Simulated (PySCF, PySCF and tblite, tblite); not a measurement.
# C4H2N2SSe: telling isomers apart by computed NMR, part 2 of 3

PySCF and tblite. Atoms count from 0. The steps go on from the part before.

## Step 10: GFN2-xTB relaxation, isomer C, conformer 1

Job settings and geometry (Å):

```
{"job": {"xc": "GFN2-xTB", "basis": "xTB", "kind": "relax"}, "charge": 0, "multiplicity": 1}
N      1.131600     2.507100    -0.815500
C      0.509100     1.579800    -0.516600
C     -0.233800     0.409400    -0.120700
C     -1.555000     0.501700     0.317000
S     -1.983400    -1.087200     0.645700
N     -0.589300    -1.885600     0.229900
C      0.267400    -0.902800    -0.169800
Se     2.055700    -1.324100    -0.739000
H     -2.155800     1.378900     0.447300
H      2.562400    -1.172600     0.699200
```

The log of the run:

```text
step      E/eV     max force
  0    -592.25233    3.531
  1    -592.49946    2.473
  2    -592.44745    5.542
  3    -592.59583    0.646
  4    -592.60972    0.393
  5    -592.61836    0.350
  6    -592.62163    0.223
  7    -592.62550    0.228
  8    -592.62939    0.291
  9    -592.63288    0.180
 10    -592.63540    0.169
 11    -592.63710    0.138
 12    -592.63810    0.150
 13    -592.63867    0.087
 14    -592.63903    0.066
 15    -592.63925    0.051
 16    -592.63945    0.050
 17    -592.63975    0.071
 18    -592.64028    0.107
 19    -592.64112    0.138
 20    -592.64221    0.145
 21    -592.64345    0.119
 22    -592.64459    0.103
 23    -592.64588    0.124
 24    -592.64842    0.171
 25    -592.65138    0.248
 26    -592.65476    0.273
 27    -592.65964    0.253
 28    -592.66692    0.317
 29    -592.67554    0.366
 30    -592.68449    0.366
 31    -592.69599    0.429
 32    -592.70718    0.314
 33    -592.72015    0.702
 34    -592.74747    0.415
 35    -592.76489    0.367
 36    -592.78231    0.369
 37    -592.78975    0.265
 38    -592.79851    0.320
 39    -592.80314    0.199
 40    -592.80723    0.166
 41    -592.81463    0.212
 42    -592.82120    0.251
 43    -592.83034    0.316
 44    -592.83622    0.332
 45    -592.84149    0.306
 46    -592.84681    0.255
 47    -592.85103    0.214
 48    -592.85396    0.177
 49    -592.85461    0.073
 50    -592.85491    0.065
 51    -592.85545    0.060
 52    -592.85586    0.064
 53    -592.85612    0.044
 54    -592.85629    0.041
 55    -592.85648    0.043
 56    -592.85677    0.071
 57    -592.85714    0.089
 58    -592.85747    0.080
 59    -592.85770    0.060
 60    -592.85786    0.030
 61    -592.85786    0.030
 62    -592.85789    0.047
 63    -592.85795    0.036
 64    -592.85799    0.022
 65    -592.85808    0.034
 66    -592.85813    0.029
 67    -592.85818    0.020
 68    -592.85824    0.021
 69    -592.85829    0.024
 70    -592.85833    0.018
 71    -592.85835    0.014
 72    -592.85836    0.012
 73    -592.85837    0.012
 74    -592.85839    0.011
 75    -592.85840    0.009
 76    -592.85841    0.013
 77    -592.85842    0.015
 78    -592.85843    0.013
 79    -592.85844    0.010
 80    -592.85845    0.008
 81    -592.85846    0.007
 82    -592.85847    0.007
 83    -592.85847    0.007
 84    -592.85847    0.007
 85    -592.85848    0.005
 86    -592.85848    0.005
 87    -592.85848    0.005
 88    -592.85848    0.004
```

Gain 0.606 eV; displacement 0.54 Å root mean square.

## Step 11: Shieldings, isomer C, conformer 1: wB97X-D/pcSseg-1 in benzene

Job settings and geometry (Å):

```
{"job": {"xc": "wB97X-D", "basis": "pcSseg-1", "solvent": "benzene", "kind": "nmr", "pop": false}, "charge": 0, "multiplicity": 1}
N      1.409702     2.305596    -0.480703
C      0.669552     1.455643    -0.266234
C     -0.192446     0.379890    -0.007854
C     -1.545150     0.453236     0.217256
S     -2.174052    -1.110484     0.483553
N     -0.726840    -1.845670     0.308927
C      0.223983    -0.989497     0.059209
Se     1.971688    -1.644973    -0.176313
H     -2.164832     1.327251     0.234260
H      2.537279    -0.326336    -0.394628
```

The log of the run:

```text
coarse grid: 49552 points
cycle   1  E = -3062.3852311605  dE =  8.486e-01  |g| = 8.808e-01  |ddm| = 3.750e+00
cycle   2  E = -3062.3060917083  dE =  7.914e-02  |g| = 9.856e-01  |ddm| = 1.587e+00
cycle   3  E = -3062.4856510144  dE = -1.796e-01  |g| = 2.378e-01  |ddm| = 1.013e+00
cycle   4  E = -3062.4967267624  dE = -1.108e-02  |g| = 5.351e-02  |ddm| = 2.020e-01
cycle   5  E = -3062.4971883624  dE = -4.616e-04  |g| = 1.273e-02  |ddm| = 6.491e-02
cycle   6  E = -3062.4972234017  dE = -3.504e-05  |g| = 6.268e-03  |ddm| = 2.340e-02
cycle   7  E = -3062.4972335268  dE = -1.013e-05  |g| = 1.867e-03  |ddm| = 1.016e-02
cycle   8  E = -3062.4972346181  dE = -1.091e-06  |g| = 6.143e-04  |ddm| = 3.478e-03
final grid: 102384 points
cycle   9  E = -3062.4970567127  dE = -1.883e-06  |g| = 6.606e-04  |ddm| = 4.213e-03
cycle  10  E = -3062.4970567608  dE = -4.806e-08  |g| = 6.002e-04  |ddm| = 1.053e-03
cycle  11  E = -3062.4970568300  dE = -6.923e-08  |g| = 1.424e-04  |ddm| = 5.208e-04
cycle  12  E = -3062.4970568349  dE = -4.890e-09  |g| = 8.147e-05  |ddm| = 1.775e-04
cycle  13  E = -3062.4970568369  dE = -1.970e-09  |g| = 2.205e-05  |ddm| = 1.137e-04
cycle  14  E = -3062.4970568371  dE = -2.083e-10  |g| = 1.386e-05  |ddm| = 4.206e-05
converged SCF energy = -3062.4970568371

GIAO shielding tensors (ppm)
atom      isotropic    diamagn.    paramagn.     s11        s22        s33       span
  0 N      -49.695     342.563    -392.258   -220.445   -157.470    228.831    449.276
  1 C       66.319     259.580    -193.261    -53.767    -41.316    294.040    347.806
  2 C       72.732     258.116    -185.384     -1.913     88.289    131.820    133.733
  3 C       11.365     252.968    -241.603    -96.794    -10.932    141.822    238.616
  4 S       76.948    1055.783    -978.835   -107.401    140.732    197.513    304.914
  5 N      -54.369     330.276    -384.646   -291.394    -97.597    225.882    517.276
  6 C       12.115     251.806    -239.691    -53.143     -6.122     95.611    148.754
  7 Se    1648.965    2994.991   -1346.025    948.766   1731.374   2266.756   1317.990
  8 H       22.534      29.999      -7.465     21.354     21.559     24.688      3.334
  9 H       26.488      28.728      -2.241     16.314     25.751     37.398     21.083
```

Run time: 30 s. Hardware: 1 thread of Arm Neoverse V2, shared host; peak memory 1.1 GiB.

In short: HOMO -8.73 eV, LUMO -0.24 eV; dipole 2.96 D.

## Step 12: Single-point energy, isomer C, conformer 1: B3LYP/def2-SVP in benzene

The job, as its differences from that of step 11:

```diff
@@ -1,2 +1,2 @@
-{"job": {"xc": "wB97X-D", "basis": "pcSseg-1", "solvent": "benzene", "kind": "nmr", "pop": false}, "charge": 0, "multiplicity": 1}
+{"job": {"xc": "B3LYP", "basis": "def2-SVP", "solvent": "benzene", "kind": "sp"}, "charge": 0, "multiplicity": 1}
 N      1.409702     2.305596    -0.480703
```

The log of the run:

```text
coarse grid: 49552 points
cycle   1  E = -3062.2093903277  dE =  6.591e-01  |g| = 4.956e-01  |ddm| = 4.672e+00
cycle   2  E = -3062.0175567560  dE =  1.918e-01  |g| = 1.038e+00  |ddm| = 1.539e+00
cycle   3  E = -3062.2634335058  dE = -2.459e-01  |g| = 1.397e-01  |ddm| = 1.035e+00
cycle   4  E = -3062.2675489886  dE = -4.115e-03  |g| = 5.518e-02  |ddm| = 2.170e-01
cycle   5  E = -3062.2683819334  dE = -8.329e-04  |g| = 1.132e-02  |ddm| = 8.785e-02
cycle   6  E = -3062.2684075380  dE = -2.560e-05  |g| = 5.310e-03  |ddm| = 1.912e-02
cycle   7  E = -3062.2684145952  dE = -7.057e-06  |g| = 1.099e-03  |ddm| = 7.024e-03
final grid: 102384 points
cycle   8  E = -3062.2683940087  dE =  6.682e-07  |g| = 1.938e-03  |ddm| = 5.191e-03
cycle   9  E = -3062.2683910436  dE =  2.965e-06  |g| = 3.820e-03  |ddm| = 6.718e-03
cycle  10  E = -3062.2683950207  dE = -3.977e-06  |g| = 2.789e-04  |ddm| = 4.546e-03
cycle  11  E = -3062.2683950377  dE = -1.698e-08  |g| = 8.152e-05  |ddm| = 3.498e-04
cycle  12  E = -3062.2683950393  dE = -1.540e-09  |g| = 1.349e-05  |ddm| = 9.860e-05
cycle  13  E = -3062.2683950393  dE = -4.184e-11  |g| = 5.947e-06  |ddm| = 1.796e-05
converged SCF energy = -3062.2683950393
```

It took 9.2 s on 1 thread of Arm Neoverse V2, shared host; peak memory 0.71 GiB.

Key values: HOMO -6.54 eV, LUMO -1.89 eV; dipole 2.90 D.

## Step 13: Boltzmann average, isomer C: properties at wB97X-D/pcSseg-1 in benzene

Job settings and geometry (Å):

```
{"job": {"study": "conf", "smiles": "N#Cc1csnc1[SeH]", "search": {"seed": 6515, "n_embed": 60, "ff_keep": 14, "window": 2.5, "nmax": 3, "temps": [250, 298.15, 350], "t_ref": 298.15, "order": 0.002}, "level": {"nmr": {"xc": "wB97X-D", "basis": "pcSseg-1", "solvent": "benzene"}, "sp": {"xc": "B3LYP", "basis": "def2-SVP", "solvent": "benzene"}}, "kind": "conf"}, "charge": 0, "multiplicity": 1}
N      1.409702     2.305596    -0.480703
C      0.669552     1.455643    -0.266234
C     -0.192446     0.379890    -0.007854
C     -1.545150     0.453236     0.217256
S     -2.174052    -1.110484     0.483553
N     -0.726840    -1.845670     0.308927
C      0.223983    -0.989497     0.059209
Se     1.971688    -1.644973    -0.176313
H     -2.164832     1.327251     0.234260
H      2.537279    -0.326336    -0.394628
```

The log of the run:

```text
conformer  sym    E(xTB)   E(DFT)   G(298.15 K)  weight  dipole/D
    1     Cs      0.000    0.000    0.000   1.0000    2.899

mean shielding (ppm) by class
class atoms           250 K   298.15 K      350 K
  0 N  0            -49.695    -49.695    -49.695
  1 C  1             66.319     66.319     66.319
  2 C  2             72.732     72.732     72.732
  3 C  3             11.365     11.365     11.365
  4 S  4             76.948     76.948     76.948
  5 N  5            -54.369    -54.369    -54.369
  6 C  6             12.115     12.115     12.115
  7 Se 7           1648.965   1648.965   1648.965
  8 H  8             22.534     22.534     22.534
  9 H  9             26.488     26.488     26.488
```

The search (ETKDG, UFF, GFN2-xTB) embedded 60 structures, kept 1 distinct ones after the force field and 1 after xTB; 1 was carried on (window 2.5 kcal/mol at the search's own energies). Energies: B3LYP/def2-SVP in benzene with D3(BJ).

Conformer by conformer (298 K):

| no. | group | mirror pair | ΔE xTB | ΔE DFT | ΔG | weight (%) | μ (D) | N5–C6–Se7–H9 (°) | A, B, C (GHz) |
| --- | --- | --- | --- | --- | --- | --- | --- | --- | --- |
| 1 | Cs | no | 0.00 | 0.00 | 0.00 | 100.0 | 2.90 | -180 | 1.67, 0.96, 0.61 |

Energies in kcal/mol. ΔG holds xTB vibrations and rotation, symmetry numbers and mirror pairs.

Shifts against references run at the same level ($^{1}$H TMS 31.82, $^{13}$C TMS 187.5 ppm of shielding), by class of atoms, at 298 K:

| atoms | environment | average |
| --- | --- | --- |
| C3 | aromatic CH next to the ring sulfur | 176.1 |
| C6 | substituted aromatic carbon next to a ring nitrogen | 175.4 |
| C1 | nitrile carbon | 121.2 |
| C2 | substituted aromatic carbon | 114.7 |
| H8 | hydrogen on an aromatic CH next to the ring sulfur | 9.29 |
| H9 | hydrogen on a selenium bonded to C | 5.33 |
| N5 | pyridine-type nitrogen of an azole | -54.4 (σ) |
| N0 | nitrile nitrogen | -49.7 (σ) |
| S4 | aromatic ring sulfur | 77 (σ) |
| Se7 | selenium bonded to C, H | 1649 (σ) |

## Step 14: GFN2-xTB relaxation, isomer D, conformer 1

Job settings and geometry (Å):

```
{"job": {"xc": "GFN2-xTB", "basis": "xTB", "kind": "relax"}, "charge": 0, "multiplicity": 1}
N      3.099300    -1.061200     0.279500
C      1.939200    -0.936900     0.167900
C      0.529400    -0.799400     0.053300
S     -0.569900    -1.988200    -0.332200
N     -1.986800    -1.127000    -0.294000
C     -1.619900     0.145000     0.003100
C     -0.234100     0.361100     0.202000
Se     0.510200     2.079600     0.649500
H     -2.337600     0.938400     0.090500
H      0.679000     2.393300    -0.842300
```

The log of the run:

```text
step      E/eV     max force
  0    -592.19675    3.345
  1    -592.28078    8.496
  2    -592.45998    2.683
  3    -592.53714    1.457
  4    -592.56860    0.487
  5    -592.58578    0.678
  6    -592.59454    0.342
  7    -592.59832    0.183
  8    -592.60017    0.145
  9    -592.60151    0.139
 10    -592.60268    0.127
 11    -592.60396    0.120
 12    -592.60532    0.124
 13    -592.60652    0.132
 14    -592.60743    0.103
 15    -592.60811    0.091
 16    -592.60857    0.052
 17    -592.60887    0.049
 18    -592.60912    0.054
 19    -592.60941    0.063
 20    -592.60972    0.060
 21    -592.60999    0.054
 22    -592.61019    0.040
 23    -592.61035    0.046
 24    -592.61049    0.038
 25    -592.61049    0.038
 26    -592.61054    0.064
 27    -592.61060    0.034
 28    -592.61063    0.024
 29    -592.61067    0.017
 30    -592.61072    0.018
 31    -592.61074    0.013
 32    -592.61076    0.013
 33    -592.61078    0.018
 34    -592.61081    0.019
 35    -592.61083    0.018
 36    -592.61085    0.013
 37    -592.61087    0.010
 38    -592.61088    0.011
 39    -592.61089    0.011
 40    -592.61090    0.011
 41    -592.61091    0.014
 42    -592.61092    0.011
 43    -592.61093    0.009
 44    -592.61094    0.008
 45    -592.61095    0.008
 46    -592.61095    0.008
 47    -592.61096    0.007
 48    -592.61096    0.006
 49    -592.61097    0.006
 50    -592.61097    0.006
 51    -592.61097    0.007
 52    -592.61098    0.007
 53    -592.61098    0.007
 54    -592.61099    0.010
 55    -592.61100    0.014
 56    -592.61103    0.018
 57    -592.61107    0.026
 58    -592.61120    0.047
 59    -592.60923    0.325
 60    -592.61146    0.054
 61    -592.61177    0.065
 62    -592.61029    0.124
 63    -592.61300    0.149
 64    -592.60210    0.709
 65    -592.61438    0.153
 66    -592.61575    0.157
 67    -592.60413    0.374
 68    -592.61551    0.180
 69    -592.61935    0.597
 70    -592.62555    0.255
 71    -592.63478    0.222
 72    -592.64667    0.607
 73    -592.65904    0.303
 74    -592.67295    0.449
 75    -592.68203    0.278
 76    -592.69185    0.441
 77    -592.70242    0.559
 78    -592.70945    0.248
 79    -592.71631    0.376
 80    -592.72078    0.178
 81    -592.72312    0.296
 82    -592.72511    0.272
 83    -592.72908    0.249
 84    -592.73604    0.215
 85    -592.74307    0.253
 86    -592.75071    0.220
 87    -592.75689    0.161
 88    -592.75934    0.204
 89    -592.76034    0.205
 90    -592.76154    0.119
 91    -592.76296    0.493
 92    -592.76531    0.169
 93    -592.76785    0.161
 94    -592.77094    0.265
 95    -592.77386    0.226
 96    -592.77675    0.126
 97    -592.77882    0.089
 98    -592.77951    0.057
 99    -592.77966    0.040
100    -592.77976    0.025
101    -592.77979    0.017
102    -592.77984    0.020
103    -592.77988    0.024
104    -592.77993    0.025
105    -592.77998    0.021
106    -592.78006    0.025
107    -592.78017    0.027
108    -592.78029    0.030
109    -592.78037    0.020
110    -592.78040    0.013
111    -592.78042    0.010
112    -592.78043    0.007
113    -592.78044    0.004
114    -592.78044    0.002
```

Gain 0.584 eV; displacement 0.55 Å root mean square.

## Step 15: Shieldings, isomer D, conformer 1: wB97X-D/pcSseg-1 in benzene

Job settings and geometry (Å):

```
{"job": {"xc": "wB97X-D", "basis": "pcSseg-1", "solvent": "benzene", "kind": "nmr", "pop": false}, "charge": 0, "multiplicity": 1}
N      2.984913    -0.754048    -0.124559
C      1.836610    -0.735032    -0.096593
C      0.446935    -0.672678    -0.060143
S     -0.576290    -2.074785    -0.135759
N     -1.940523    -1.206947    -0.042968
C     -1.713296     0.073336     0.042482
C     -0.353233     0.455841     0.038256
Se     0.230511     2.249525     0.152009
H     -2.543004     0.756799     0.109818
H      1.636259     1.912643     0.094929
```

The log of the run:

```text
coarse grid: 49552 points
cycle   1  E = -3062.3896748354  dE =  8.335e-01  |g| = 8.620e-01  |ddm| = 3.743e+00
cycle   2  E = -3062.3086191263  dE =  8.106e-02  |g| = 9.642e-01  |ddm| = 1.539e+00
cycle   3  E = -3062.4799661240  dE = -1.713e-01  |g| = 2.471e-01  |ddm| = 1.011e+00
cycle   4  E = -3062.4920441887  dE = -1.208e-02  |g| = 5.252e-02  |ddm| = 2.044e-01
cycle   5  E = -3062.4924405464  dE = -3.964e-04  |g| = 9.995e-03  |ddm| = 6.321e-02
cycle   6  E = -3062.4924667786  dE = -2.623e-05  |g| = 5.453e-03  |ddm| = 2.553e-02
cycle   7  E = -3062.4924753006  dE = -8.522e-06  |g| = 1.275e-03  |ddm| = 8.448e-03
final grid: 102384 points
cycle   8  E = -3062.4921946380  dE = -2.196e-06  |g| = 1.145e-03  |ddm| = 5.299e-03
cycle   9  E = -3062.4921945694  dE =  6.858e-08  |g| = 1.457e-03  |ddm| = 2.251e-03
cycle  10  E = -3062.4921950289  dE = -4.595e-07  |g| = 2.037e-04  |ddm| = 1.238e-03
cycle  11  E = -3062.4921950453  dE = -1.639e-08  |g| = 1.554e-04  |ddm| = 3.305e-04
cycle  12  E = -3062.4921950541  dE = -8.760e-09  |g| = 3.301e-05  |ddm| = 2.740e-04
cycle  13  E = -3062.4921950551  dE = -1.066e-09  |g| = 1.988e-05  |ddm| = 1.020e-04
cycle  14  E = -3062.4921950553  dE = -1.846e-10  |g| = 4.387e-06  |ddm| = 4.340e-05
converged SCF energy = -3062.4921950553

GIAO shielding tensors (ppm)
atom      isotropic    diamagn.    paramagn.     s11        s22        s33       span
  0 N      -67.097     342.033    -409.130   -230.135   -156.154    184.998    415.133
  1 C       68.927     259.400    -190.473    -49.223    -42.527    298.531    347.753
  2 C       48.208     262.321    -214.113    -48.921     65.819    127.726    176.646
  3 S       47.519    1055.544   -1008.025   -135.764     94.837    183.484    319.249
  4 N      -96.424     330.731    -427.155   -372.639   -145.976    229.343    601.981
  5 C       25.783     249.549    -223.766    -48.662     16.015    109.998    158.661
  6 C       37.116     258.306    -221.190    -44.676     19.950    136.073    180.749
  7 Se    1687.027    2995.515   -1308.488    994.702   1744.081   2322.297   1327.595
  8 H       23.323      28.969      -5.646     18.606     24.025     27.340      8.734
  9 H       26.820      29.684      -2.864     16.855     25.664     37.940     21.086
```

It took 31 s on 1 thread of Arm Neoverse V2, shared host; peak memory 1.1 GiB.

Key values: HOMO -8.73 eV, LUMO -0.71 eV; dipole 2.51 D.

## Step 16: Single-point energy, isomer D, conformer 1: B3LYP/def2-SVP in benzene

The job, as its differences from that of step 15:

```diff
@@ -1,2 +1,2 @@
-{"job": {"xc": "wB97X-D", "basis": "pcSseg-1", "solvent": "benzene", "kind": "nmr", "pop": false}, "charge": 0, "multiplicity": 1}
+{"job": {"xc": "B3LYP", "basis": "def2-SVP", "solvent": "benzene", "kind": "sp"}, "charge": 0, "multiplicity": 1}
 N      2.984913    -0.754048    -0.124559
```

The log of the run:

```text
coarse grid: 49552 points
cycle   1  E = -3062.2108734341  dE =  6.496e-01  |g| = 4.757e-01  |ddm| = 4.673e+00
cycle   2  E = -3062.0137922234  dE =  1.971e-01  |g| = 1.035e+00  |ddm| = 1.534e+00
cycle   3  E = -3062.2617518314  dE = -2.480e-01  |g| = 1.201e-01  |ddm| = 1.042e+00
cycle   4  E = -3062.2644235934  dE = -2.672e-03  |g| = 5.334e-02  |ddm| = 1.793e-01
cycle   5  E = -3062.2651583422  dE = -7.347e-04  |g| = 1.642e-02  |ddm| = 8.990e-02
cycle   6  E = -3062.2652182083  dE = -5.987e-05  |g| = 7.270e-03  |ddm| = 2.722e-02
cycle   7  E = -3062.2652311043  dE = -1.290e-05  |g| = 1.239e-03  |ddm| = 8.136e-03
cycle   8  E = -3062.2652314571  dE = -3.528e-07  |g| = 3.773e-04  |ddm| = 1.907e-03
final grid: 102384 points
cycle   9  E = -3062.2652607405  dE =  6.977e-08  |g| = 6.936e-04  |ddm| = 2.402e-03
cycle  10  E = -3062.2652603361  dE =  4.043e-07  |g| = 1.459e-03  |ddm| = 2.437e-03
cycle  11  E = -3062.2652608592  dE = -5.231e-07  |g| = 1.301e-04  |ddm| = 1.658e-03
cycle  12  E = -3062.2652608634  dE = -4.133e-09  |g| = 3.008e-05  |ddm| = 2.055e-04
cycle  13  E = -3062.2652608636  dE = -2.046e-10  |g| = 5.185e-06  |ddm| = 2.813e-05
converged SCF energy = -3062.2652608636
```

Run time: 8.8 s. Hardware: 1 thread of Arm Neoverse V2, shared host; peak memory 0.71 GiB.

Key values: HOMO -6.59 eV, LUMO -2.28 eV; dipole 2.38 D.

## Step 17: Averages, isomer D: properties at wB97X-D/pcSseg-1 in benzene

Job settings and geometry (Å):

```
{"job": {"study": "conf", "smiles": "N#Cc1sncc1[SeH]", "search": {"seed": 6515, "n_embed": 60, "ff_keep": 14, "window": 2.5, "nmax": 3, "temps": [250, 298.15, 350], "t_ref": 298.15, "order": 0.002}, "level": {"nmr": {"xc": "wB97X-D", "basis": "pcSseg-1", "solvent": "benzene"}, "sp": {"xc": "B3LYP", "basis": "def2-SVP", "solvent": "benzene"}}, "kind": "conf"}, "charge": 0, "multiplicity": 1}
N      2.984913    -0.754048    -0.124559
C      1.836610    -0.735032    -0.096593
C      0.446935    -0.672678    -0.060143
S     -0.576290    -2.074785    -0.135759
N     -1.940523    -1.206947    -0.042968
C     -1.713296     0.073336     0.042482
C     -0.353233     0.455841     0.038256
Se     0.230511     2.249525     0.152009
H     -2.543004     0.756799     0.109818
H      1.636259     1.912643     0.094929
```

The log of the run:

```text
conformer  sym    E(xTB)   E(DFT)   G(298.15 K)  weight  dipole/D
    1     Cs      0.000    0.000    0.000   1.0000    2.379

mean shielding (ppm) by class
class atoms           250 K   298.15 K      350 K
  0 N  0            -67.097    -67.097    -67.097
  1 C  1             68.927     68.927     68.927
  2 C  2             48.208     48.208     48.208
  3 S  3             47.519     47.519     47.519
  4 N  4            -96.424    -96.424    -96.424
  5 C  5             25.784     25.784     25.784
  6 C  6             37.115     37.115     37.115
  7 Se 7           1687.027   1687.027   1687.027
  8 H  8             23.323     23.323     23.323
  9 H  9              26.82      26.82      26.82
```

The search (ETKDG, UFF, GFN2-xTB) embedded 60 structures, kept 1 distinct ones after the force field and 1 after xTB; 1 was carried on (window 2.5 kcal/mol at the search's own energies). Energies: B3LYP/def2-SVP in benzene with D3(BJ).

Conformer by conformer (298 K):

| no. | group | mirror pair | ΔE xTB | ΔE DFT | ΔG | weight (%) | μ (D) | C2–C6–Se7–H9 (°) | A, B, C (GHz) |
| --- | --- | --- | --- | --- | --- | --- | --- | --- | --- |
| 1 | Cs | no | 0.00 | 0.00 | 0.00 | 100.0 | 2.38 | 0 | 1.87, 0.89, 0.60 |

Energies in kcal/mol. ΔG holds xTB vibrations and rotation, symmetry numbers and mirror pairs.

Shifts against references run at the same level ($^{1}$H TMS 31.82, $^{13}$C TMS 187.5 ppm of shielding), by class of atoms, at 298 K:

| atoms | environment | average |
| --- | --- | --- |
| C5 | aromatic CH next to a ring nitrogen | 161.7 |
| C6 | substituted aromatic carbon | 150.4 |
| C2 | substituted aromatic carbon next to the ring sulfur | 139.3 |
| C1 | nitrile carbon | 118.5 |
| H8 | hydrogen on an aromatic CH next to a ring nitrogen | 8.50 |
| H9 | hydrogen on a selenium bonded to C | 5.00 |
| N4 | pyridine-type nitrogen of an azole | -96.4 (σ) |
| N0 | nitrile nitrogen | -67.1 (σ) |
| S3 | aromatic ring sulfur | 48 (σ) |
| Se7 | selenium bonded to C, H | 1687 (σ) |

(Continued in part 3 of 3.)
